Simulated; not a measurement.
# LiAuS2: structure types compared, part 4 of 4

Which of 2 starting structures gives the lowest energy for LiAuS2? Each is relaxed alike.

DFT PBE, scalar-relativistic, plane waves, PAW. The steps go on from the part before.

## (9) Relaxing cell and atoms (candidate B)


File input.yaml:

```yaml
crystal:
  lattice:
    - [3.6958525803, 0.0, 0.0]
    - [-1.8479262902, 3.2007022232, 0.0]
    - [0.0, 0.0, 12.376368829]
  atoms:
    - { symbol: Li, position: [0.3333333333, 0.6666666667, 0.25] }
    - { symbol: Li, position: [0.6666666667, 0.3333333333, 0.75] }
    - { symbol: S, position: [0.3333333333, 0.6666666667, 0.6148146556] }
    - { symbol: S, position: [0.6666666667, 0.3333333333, 0.1148146556] }
    - { symbol: S, position: [0.3333333333, 0.6666666667, 0.8851853444] }
    - { symbol: S, position: [0.6666666667, 0.3333333333, 0.3851853444] }
    - { symbol: Au, position: [0.0, 0.0, 0.0] }
    - { symbol: Au, position: [0.0, 0.0, 0.5] }
basis:
  ecutwfc: 420
kpoints:
  mp_grid: { grid: [12, 12, 4] }
hamiltonian:
  xc: pbe
scf:
  occupations: { method: gaussian, width: 0.1 }
output:
  forces: true
  stress: true
  eigenvalues: true
relax:
  adjacent_minimum: "off"
  f_tol: 0.01
  max_steps: 80
  cell: { stress_tol: 0.05 }
```

Run with:

```bash
> dft run input.yaml --threads 1 --pin off --max-ram 2560MiB --backend cpu --events-out ev --progress --plain --runs-dir out
```

Output:

```text
Warning: RAYON_NUM_THREADS=1 ignored (pool sized by the plan → 1); use --threads N
Engine: dft, aarch64-unknown-linux-gnu
Pseudopotentials: kind: paw
Pseudopotential: Li, paw, valence charge 3, recommended cutoff 420 eV (normal), Li.paw
Pseudopotential: S, paw, valence charge 6, recommended cutoff 420 eV (normal), S.paw
Pseudopotential: Au, paw, valence charge 19, recommended cutoff 420 eV (normal), Au.paw
Functional definition: PBE
  parameter kappa = 0.804
  parameter beta = 0.06672455060314922
  exchange = pbe_x(kappa = kappa, mu = beta*pi^2/3)
  correlation = pbe_c(beta = beta)
Crystal: 8 atoms, lattice volume = 146.404 Å³
Basis set: ecut = 420 eV, 2861 PW (Γ), exchange–correlation on 50×50×180 points (8 copies of the dense FFT grid, shifted against one another)
Bands: 42, of which v1, the nominal top of the filled ones, is band 34 counted from 1 (33 counted from 0)
Symmetry: 24 space group operations
Space group: P63/mmc (ITA 194), of the structure as read, at distance tolerance 5.3e-5 Å
k-points: 57 of 576
Non-local potential: Li, projectors of the file, l = 0: 3, l = 1: 2, l = 2: 1
Non-local potential: S, projectors of the file, l = 0: 2, l = 1: 2, l = 2: 2
Non-local potential: Au, projectors of the file, l = 0: 3, l = 1: 2, l = 2: 2, l = 3: 1
PAW form: soft (Blöchl's): semilocal exchange-correlation on the pseudo side does not see the compensation charge
PAW one-centre angular grid: Li, 110 points (default); XC on 64 Gauss nodes
PAW one-centre angular grid: S, 110 points (default); XC on 64 Gauss nodes
PAW one-centre angular grid: Au, 590 points (default); XC on 64 Gauss nodes
Initial density: superposition of atomic densities (neutral atoms: chi_scale 0, normalization atom), corrected by the library's trained network
Initial wavefunctions: pseudopotential atomic-orbital guess
Functional: x = pbe(κ = 0.804, μ = 0.2195149727645171), c = pbe(β = 0.06672455060314922)
SCF iter   1: F=—  HF=-30318.207059 eV  |F-HF|=—  |Δ(HF+E_count)|=         —  Δρ=3.16e-3  dr2=3.16e-2  ethr=1.77e-3  ⟨swp⟩=8.1  Hψ=10193  notcnv=0  defer=39
preconditioner: auto → LDOS  [metal: Δε(μ)=0.016 eV  Ē_g=8.971 eV  σ=0.100 eV  W_gap=0.09  n_scr=38 (ndim 8)  ℏωp=21.3 eV  f_vac=0.019  D(μ)=6.22/eV (n_scr^D=52)  β→1.0]
SCF iter   2: F=—  HF=-30318.207549 eV  |F-HF|=—  |Δ(HF+E_count)|=   4.90e-4  Δρ=2.63e-3  dr2=1.25e-2  ethr=4.65e-5  ⟨swp⟩=2.1  Hψ=4132  notcnv=0  defer=47
SCF iter   3: F=—  HF=-30318.204762 eV  |F-HF|=—  |Δ(HF+E_count)|=   2.79e-3  Δρ=1.05e-3  dr2=3.89e-3  ethr=1.84e-5  ⟨swp⟩=2.0  Hψ=3520  notcnv=0  defer=47
SCF iter   4: F=—  HF=-30318.204194 eV  |F-HF|=—  |Δ(HF+E_count)|=   5.68e-4  Δρ=5.51e-4  dr2=6.57e-4  ethr=5.72e-6  ⟨swp⟩=2.0  Hψ=2514  notcnv=0  defer=47
SCF iter   5: F=—  HF=-30318.204069 eV  |F-HF|=—  |Δ(HF+E_count)|=   1.25e-4  Δρ=9.82e-5  dr2=1.44e-5  ethr=9.66e-7  ⟨swp⟩=2.1  Hψ=3063  notcnv=0  defer=47
SCF iter   6: F=—  HF=-30318.204032 eV  |F-HF|=—  |Δ(HF+E_count)|=   3.67e-5  Δρ=2.19e-5  dr2=1.01e-6  ethr=2.12e-8  ⟨swp⟩=2.3  Hψ=3531  notcnv=0  defer=47
SCF iter   7: F=-30318.204033 eV  HF=-30318.204033 eV  |F-HF|=1.55e-8  |Δ(HF+E_count)|=   1.63e-7  Δρ=4.46e-6  dr2=5.72e-8  ethr=1.47e-10  ⟨swp⟩=8.9  Hψ=11031  notcnv=0
SCF 1 converged in 7 iterations: F = -30318.204033 eV  dr2 = 5.72e-8
relax step   1: F+E_penalty+E_count = -30318.20403263 eV  Δ(F+E_penalty+E_count) = +0.000e0 eV  max|allowed force component| = 7.110e-2 eV/Å  Δτ_max = 0.0000 Å  P = +0.318 GPa  Ω = 146.404 Å³  (7 SCF iters, dr2 threshold 1.00e-7 eV, accepted)
Crystal: 8 atoms, lattice volume = 146.481 Å³
Basis set: ecut = 420 eV, 2873 PW (Γ), exchange–correlation on 50×50×180 points (8 copies of the dense FFT grid, shifted against one another)
Initial density: handed on by an earlier stage of this run
Initial wavefunctions: those handed on with the density
iter 1 solved again at ethr=1.72e-6 eV; its pass at ethr=3.10e-3 eV (dr2=1.17e-3 eV) is discarded
SCF iter   1: F=—  HF=-30318.208498 eV  |F-HF|=—  |Δ(HF+E_count)|=         —  Δρ=9.56e-4  dr2=1.20e-3  ethr=1.72e-6  ⟨swp⟩=2.2  Hψ=11831  notcnv=0
preconditioner: auto → LDOS  [metal: Δε(μ)=0.030 eV  Ē_g=8.928 eV  σ=0.100 eV  W_gap=0.16  n_scr=38 (ndim 8)  ℏωp=21.3 eV  f_vac=0.019  D(μ)=6.30/eV (n_scr^D=52)  β→1.0]
SCF iter   2: F=—  HF=-30318.208321 eV  |F-HF|=—  |Δ(HF+E_count)|=   1.78e-4  Δρ=4.03e-4  dr2=4.38e-4  ethr=1.72e-6  ⟨swp⟩=2.0  Hψ=3763  notcnv=0
SCF iter   3: F=—  HF=-30318.208163 eV  |F-HF|=—  |Δ(HF+E_count)|=   1.58e-4  Δρ=2.28e-4  dr2=9.66e-5  ethr=6.44e-7  ⟨swp⟩=2.0  Hψ=3551  notcnv=0
SCF iter   4: F=—  HF=-30318.208146 eV  |F-HF|=—  |Δ(HF+E_count)|=   1.73e-5  Δρ=1.05e-4  dr2=2.84e-5  ethr=1.42e-7  ⟨swp⟩=2.0  Hψ=3479  notcnv=0
SCF iter   5: F=—  HF=-30318.208141 eV  |F-HF|=—  |Δ(HF+E_count)|=   4.90e-6  Δρ=2.67e-5  dr2=2.03e-6  ethr=4.17e-8  ⟨swp⟩=2.4  Hψ=3415  notcnv=0
SCF iter   6: F=-30318.208140 eV  HF=-30318.208140 eV  |F-HF|=2.75e-8  |Δ(HF+E_count)|=   3.10e-7  Δρ=4.57e-6  dr2=6.25e-8  ethr=8.02e-10  ⟨swp⟩=5.5  Hψ=9340  notcnv=0
SCF 2 converged in 6 iterations: F = -30318.208140 eV  dr2 = 6.25e-8
relax step   2: F+E_penalty+E_count = -30318.20814037 eV  Δ(F+E_penalty+E_count) = -4.108e-3 eV  max|allowed force component| = 1.572e-2 eV/Å  Δτ_max = 0.0120 Å  P = -0.020 GPa  Ω = 146.481 Å³  energy of the carried Pulay correction = -8.529e-6 eV  (6 SCF iters, dr2 threshold 5.45e-7 eV, accepted)
Crystal: 8 atoms, lattice volume = 145.706 Å³
Basis set: ecut = 420 eV, 2849 PW (Γ), exchange–correlation on 50×50×180 points (8 copies of the dense FFT grid, shifted against one another)
iter 1 solved again at ethr=3.27e-6 eV; its pass at ethr=3.10e-3 eV (dr2=2.22e-3 eV) is discarded
SCF iter   1: F=—  HF=-30318.209546 eV  |F-HF|=—  |Δ(HF+E_count)|=         —  Δρ=8.11e-4  dr2=2.12e-3  ethr=3.27e-6  ⟨swp⟩=1.4  Hψ=11073  notcnv=0
preconditioner: auto → LDOS  [metal: Δε(μ)=0.016 eV  Ē_g=8.924 eV  σ=0.100 eV  W_gap=0.09  n_scr=38 (ndim 8)  ℏωp=21.3 eV  f_vac=0.018  D(μ)=6.38/eV (n_scr^D=52)  β→1.0]
SCF iter   2: F=—  HF=-30318.209267 eV  |F-HF|=—  |Δ(HF+E_count)|=   2.79e-4  Δρ=6.85e-4  dr2=8.58e-4  ethr=3.12e-6  ⟨swp⟩=2.0  Hψ=3767  notcnv=0
SCF iter   3: F=—  HF=-30318.209070 eV  |F-HF|=—  |Δ(HF+E_count)|=   1.97e-4  Δρ=1.63e-4  dr2=1.35e-4  ethr=1.26e-6  ⟨swp⟩=2.0  Hψ=3571  notcnv=0
SCF iter   4: F=—  HF=-30318.209048 eV  |F-HF|=—  |Δ(HF+E_count)|=   2.18e-5  Δρ=9.29e-5  dr2=2.49e-5  ethr=1.99e-7  ⟨swp⟩=2.0  Hψ=2746  notcnv=0
SCF iter   5: F=—  HF=-30318.208942 eV  |F-HF|=—  |Δ(HF+E_count)|=   1.06e-4  Δρ=2.74e-5  dr2=1.68e-6  ethr=3.66e-8  ⟨swp⟩=2.6  Hψ=3185  notcnv=0
SCF iter   6: F=—  HF=-30318.208942 eV  |F-HF|=—  |Δ(HF+E_count)|=   2.53e-7  Δρ=7.48e-6  dr2=1.06e-7  ethr=2.47e-9  ⟨swp⟩=2.5  Hψ=3398  notcnv=0
SCF iter   7: F=-30318.208942 eV  HF=-30318.208942 eV  |F-HF|=4.00e-10  |Δ(HF+E_count)|=  7.64e-10  Δρ=1.45e-6  dr2=2.83e-9  ethr=8.30e-11  ⟨swp⟩=4.8  Hψ=8678  notcnv=0
SCF 3 converged in 7 iterations: F = -30318.208942 eV  dr2 = 2.83e-9
relax step   3: F+E_penalty+E_count = -30318.20894190 eV  Δ(F+E_penalty+E_count) = -8.015e-4 eV  max|allowed force component| = 6.893e-3 eV/Å  Δτ_max = 0.0102 Å  P = +0.137 GPa  Ω = 145.706 Å³  energy of the carried Pulay correction = +7.770e-5 eV  (7 SCF iters, dr2 threshold 5.65e-8 eV, accepted)
Crystal: 8 atoms, lattice volume = 146.059 Å³
iter 1 solved again at ethr=4.05e-7 eV; its pass at ethr=3.10e-3 eV (dr2=2.76e-4 eV) is discarded
SCF iter   1: F=—  HF=-30318.209183 eV  |F-HF|=—  |Δ(HF+E_count)|=         —  Δρ=2.40e-4  dr2=3.27e-4  ethr=4.05e-7  ⟨swp⟩=2.0  Hψ=10378  notcnv=0
preconditioner: auto → LDOS  [metal: Δε(μ)=0.016 eV  Ē_g=8.928 eV  σ=0.100 eV  W_gap=0.09  n_scr=38 (ndim 8)  ℏωp=21.3 eV  f_vac=0.019  D(μ)=6.42/eV (n_scr^D=52)  β→1.0]
SCF iter   2: F=—  HF=-30318.209143 eV  |F-HF|=—  |Δ(HF+E_count)|=   4.03e-5  Δρ=2.37e-4  dr2=9.70e-5  ethr=4.05e-7  ⟨swp⟩=2.0  Hψ=3500  notcnv=0
SCF iter   3: F=—  HF=-30318.209032 eV  |F-HF|=—  |Δ(HF+E_count)|=   1.11e-4  Δρ=1.14e-4  dr2=4.98e-5  ethr=1.43e-7  ⟨swp⟩=2.0  Hψ=3532  notcnv=0
SCF iter   4: F=—  HF=-30318.209018 eV  |F-HF|=—  |Δ(HF+E_count)|=   1.47e-5  Δρ=3.29e-5  dr2=2.93e-6  ethr=7.32e-8  ⟨swp⟩=2.0  Hψ=2828  notcnv=0
SCF iter   5: F=-30318.209017 eV  HF=-30318.209017 eV  |F-HF|=1.74e-8  |Δ(HF+E_count)|=   4.89e-7  Δρ=4.22e-6  dr2=3.66e-8  ethr=7.44e-11  ⟨swp⟩=3.8  Hψ=9507  notcnv=0
SCF 4 converged in 5 iterations: F = -30318.209017 eV  dr2 = 3.66e-8
relax step   4: F+E_penalty+E_count = -30318.20901701 eV  Δ(F+E_penalty+E_count) = -7.511e-5 eV  max|allowed force component| = 1.113e-3 eV/Å  Δτ_max = 0.0011 Å  P = -0.016 GPa  Ω = 146.059 Å³  energy of the carried Pulay correction = +3.840e-5 eV  (5 SCF iters, dr2 threshold 5.06e-8 eV, accepted)
Initial wavefunctions: pseudopotential atomic-orbital guess (no wavefunctions were taken with the density)
iter 1 solved again at ethr=2.52e-7 eV; its pass at ethr=3.10e-3 eV (dr2=1.71e-4 eV) is discarded
SCF iter   1: F=—  HF=-30318.208852 eV  |F-HF|=—  |Δ(HF+E_count)|=         —  Δρ=9.66e-5  dr2=3.84e-7  ethr=2.52e-7  ⟨swp⟩=3.0  Hψ=15756  notcnv=0
preconditioner: auto → LDOS  [metal: Δε(μ)=0.014 eV  Ē_g=8.925 eV  σ=0.100 eV  W_gap=0.08  n_scr=38 (ndim 8)  ℏωp=21.3 eV  f_vac=0.019  D(μ)=6.42/eV (n_scr^D=52)  β→1.0]
SCF iter   2: F=—  HF=-30318.208990 eV  |F-HF|=—  |Δ(HF+E_count)|=   1.38e-4  Δρ=3.98e-6  dr2=1.43e-8  ethr=5.64e-10  ⟨swp⟩=2.0  Hψ=3899  notcnv=0
SCF iter   3: F=—  HF=-30318.208990 eV  |F-HF|=—  |Δ(HF+E_count)|=   2.15e-9  Δρ=1.54e-6  dr2=4.08e-9  ethr=2.10e-11  ⟨swp⟩=2.2  Hψ=4144  notcnv=0
SCF iter   4: F=—  HF=-30318.208990 eV  |F-HF|=—  |Δ(HF+E_count)|=   7.45e-9  Δρ=8.32e-7  dr2=1.06e-9  ethr=5.99e-12  ⟨swp⟩=2.4  Hψ=4175  notcnv=0
SCF iter   5: F=—  HF=-30318.208990 eV  |F-HF|=—  |Δ(HF+E_count)|=   5.48e-9  Δρ=4.94e-7  dr2=3.11e-10  ethr=1.56e-12  ⟨swp⟩=2.1  Hψ=3108  notcnv=0
SCF iter   6: F=-30318.208990 eV  HF=-30318.208990 eV  |F-HF|=2.91e-11  |Δ(HF+E_count)|=   1.37e-9  Δρ=1.14e-7  dr2=3.86e-11  ethr=1.00e-12  ⟨swp⟩=3.5  Hψ=8828  notcnv=0
SCF 5 converged in 6 iterations: F = -30318.208990 eV  dr2 = 3.86e-11
relax step   5: F+E_penalty+E_count = -30318.20899032 eV  Δ(F+E_penalty+E_count) = +2.668e-5 eV  max|allowed force component| = 1.058e-3 eV/Å  Δτ_max = 0.0000 Å  P = -0.016 GPa  Ω = 146.059 Å³  stress off target by 2.26e-2 GPa  SCF on the basis re-selected at this cell (its energy is not comparable with the rows above)  (6 SCF iters)
basis re-selected at this cell: Δ(F+E_penalty+E_count) = +2.668e-5 eV, ΔP = -0.000 GPa vs the last step (what re-selecting the basis moved, of the pressure what is left beyond the Pulay correction that the steps carried, after the strain that the cell walked since its last selection, with what the two solves' SCF thresholds leave and, on support functions, any second-order correction that the steps lacked; it is no measure of the basis error at this ecutwfc). This SCF's stress stands 2.26e-2 GPa from its target on what of the cell is left free (relax.cell.stress_tol is 5.00e-2 GPa) and its largest allowed force component is 1.06e-3 eV/Å (relax.f_tol is 1.00e-2 eV/Å): within both
SCF converged after 6 iterations
Free energy (F): -30318.208990 eV
Harris-Foulkes:  -30318.208990 eV  (|F-HF|=2.91e-11)
Internal energy: -30318.176881 eV  (E = F + TS)
E sigma→0 (E₀):  -30318.192936 eV
Entropy (-TS):   -0.032109 eV (-4.014 meV/atom)
Fermi energy:    8.410843 eV
--- Per-component energies (eV) ---
  E_band       = -970.439862
  E_kinetic    = 1671.784436
  E_local      = -7371.888081  (includes V_loc(G=0)·N_el)
  E_nonlocal   = 196.792942
  E_hartree    = 3111.522378
  E_xc         = -862.830619
  E_vxc        = -923.854421  (∫ρ·V_xc dr)
  E_paw        = -21855.276568  (= ΣΔE_a)
  E_vpaw       = -766.321743  (= ΣTr[D̂ρ^β])
  E_aug_tail   = 0.002870  (compensation charges beyond the density's cutoff)
  E_ewald      = -5208.284239
  E_smearing   = -0.032109  (= −TS)
  E_closure    = 0.000000  (closes the sum)
  Σ components = -30318.208990   (vs F -30318.208990, Δ=0.00e0)
--- Forces (eV/Å), atoms counted from 1 ---
  atom   1  Li    -0.00000000    -0.00000000     0.00000000
  atom   2  Li     0.00000000     0.00000000    -0.00000000
  atom   3  S      0.00000000     0.00000000     0.00105821
  atom   4  S      0.00000000    -0.00000000     0.00105821
  atom   5  S     -0.00000000     0.00000000    -0.00105821
  atom   6  S      0.00000000    -0.00000000    -0.00105821
  atom   7  Au     0.00000000     0.00000000     0.00000000
  atom   8  Au     0.00000000    -0.00000000     0.00000000
  max |Σ_I F_I| component: 2.78e-17 eV/Å
--- Stress (GPa, compression-positive) ---
       -0.022555       0.000000      -0.000000
       -0.000000      -0.022555      -0.000000
       -0.000000      -0.000000      -0.003807
  P = ⅓ Tr σ = -0.0163 GPa (-0.163 kbar)
--- Band table (eV; the first three rows and the last of 57) ---
  k-point 0: bands = ["-97.3188", "-97.3188", "-48.7676", "-48.7676", "-48.7676", "-48.7676", "-48.7190", "-48.7190", "-37.6474", "-37.6474", "-5.5140", "-5.2700", "-4.4546", "-4.0465", "2.0095", "2.7666", "2.7666", "2.7902", "2.7902", "2.8273", "4.2654", "4.2654", "4.2694", "4.2694", "5.0683", "5.2671", "5.8664", "6.9715", "6.9715", "7.2702", "7.2702", "7.4458", "8.7882", "8.7882", "9.2039", "9.2039", "11.0102", "12.3429", "12.4379", "12.9314", "14.7272", "14.7272"]
  k-point 1: bands = ["-97.3188", "-97.3188", "-48.7676", "-48.7676", "-48.7676", "-48.7676", "-48.7190", "-48.7190", "-37.6474", "-37.6474", "-5.4864", "-5.3177", "-4.3841", "-4.0995", "2.1127", "2.6847", "2.7700", "2.7700", "2.7867", "2.7867", "4.2660", "4.2660", "4.2688", "4.2688", "5.0795", "5.1929", "6.1455", "7.0090", "7.0090", "7.2183", "7.2183", "7.2207", "8.8565", "8.8565", "9.1484", "9.1484", "11.2108", "12.1281", "12.5095", "12.8491", "14.8283", "14.8283"]
  k-point 2: bands = ["-97.3188", "-97.3188", "-48.7676", "-48.7676", "-48.7676", "-48.7676", "-48.7190", "-48.7190", "-37.6474", "-37.6474", "-5.4112", "-5.4112", "-4.2339", "-4.2339", "2.3801", "2.3801", "2.7783", "2.7783", "2.7783", "2.7783", "4.2674", "4.2674", "4.2674", "4.2674", "5.1169", "5.1169", "6.6984", "6.6984", "7.1066", "7.1066", "7.1066", "7.1066", "9.0085", "9.0085", "9.0085", "9.0085", "11.6673", "11.6673", "12.6697", "12.6697", "15.1152", "15.1152"]
  k-point 56: bands = ["-97.3187", "-97.3187", "-48.7721", "-48.7721", "-48.7721", "-48.7721", "-48.7182", "-48.7182", "-37.6461", "-37.6461", "-4.2477", "-4.2477", "-3.9253", "-3.9253", "2.7459", "2.7459", "2.8662", "2.8662", "2.9360", "2.9360", "3.3883", "3.3883", "4.0164", "4.0164", "4.6494", "4.6494", "5.0220", "5.0220", "5.6661", "5.6661", "6.1514", "6.1514", "7.9232", "7.9232", "8.3926", "8.3926", "11.4751", "11.4751", "14.4986", "14.4986", "14.7413", "14.7413"]
--- Relaxed structure (4 steps of the walk, 4 accepted, 1 SCFs on fresh bases) ---
  F+E_penalty+E_count = -30318.20899032 eV   max|allowed force component| = 1.058e-3 eV/Å   (the final SCF, on the basis selected at the relaxed cell)
  cell:  # Å, volume = 146.0588 Å³
    - [3.717512657494337, 2.9036695258320795e-11, 0.0]
    - [-1.858756328772315, 3.2194604002657763, 0.0]
    - [0.0, 0.0, 12.20371588205542]
  atoms:
    - { symbol: Li, position: [0.33333333333333326, 0.6666666666666665, 0.24999999999999994] }
    - { symbol: Li, position: [0.6666666666666665, 0.33333333333333326, 0.7499999999999999] }
    - { symbol: S, position: [0.33333333333333326, 0.6666666666666665, 0.6165223960505779] }
    - { symbol: S, position: [0.6666666666666665, 0.33333333333333326, 0.11652239605057797] }
    - { symbol: S, position: [0.33333333333333326, 0.6666666666666665, 0.8834776039494218] }
    - { symbol: S, position: [0.6666666666666665, 0.33333333333333326, 0.38347760394942204] }
    - { symbol: Au, position: [-2.7331049630128875e-34, 5.26505930234657e-35, -5.187116326275076e-36] }
    - { symbol: Au, position: [-1.6908935097536643e-34, 5.265059302252571e-35, 0.4999999999999999] }
```

It took 2 min on 1 thread of Arm Neoverse V1, shared host; peak memory 0.56 GiB.

The steps of the relaxation:

```
step  energy from step 1 (eV/cell)  largest force component (eV/Å)  pressure (GPa)  volume (Å³)
   1                        0.0000                          0.0711            0.32       146.40
   2                       -0.0041                          0.0157           -0.02       146.48
   3                       -0.0049                          0.0069            0.14       145.71
   4                       -0.0050                          0.0011           -0.02       146.06
   5                       -0.0050                          0.0011           -0.02       146.06
```

Step 1 is the start. Step 5 repeats the geometry before it on a plane-wave basis chosen anew for that cell, so its energy need not be comparable with the rows above.

|  | before | after | change |
| --- | --- | --- | --- |
| a (Å) | 3.696 | 3.718 | +0.6 % |
| b (Å) | 3.696 | 3.718 | +0.6 % |
| c (Å) | 12.376 | 12.204 | -1.4 % |
| volume (Å³/atom) | 18.30 | 18.26 | -0.2 % |
| shortest distance (Å) | 2.564 | 2.575 | +0.4 % |
| space group (0.01 Å) | P6_3/mmc | P6_3/mmc | same |

The run keeps the 24 symmetry operations of the start, so it could not have lowered the symmetry.

## (10) Results

The summary covers parts 1 to 4.

Formation energies count from the elements, computed with the same settings in runs not shown here.

```
candidate                            start  space group at the end  atoms  volume (Å³/atom)  energy above the lowest (meV/atom)  gap on the mesh (eV)  formation energy (eV/atom)
        A      LiRhO2 type (R-3m, No. 166)                    R-3m      4             17.71                                 0.0                  0.00                      -0.267
        B  CsGdS2 type (P6_3/mmc, No. 194)                P6_3/mmc      8             18.26                                25.6                  0.00                      -0.241
```

In words: The lowest is A, in R-3m; B follows 26 meV/atom higher. Other structures, not tried here, may lie lower. With -0.27 eV/atom the lowest lies under the elements, which doesn't yet make it stable against other compounds of them. Spin-orbit coupling is left out for Au.
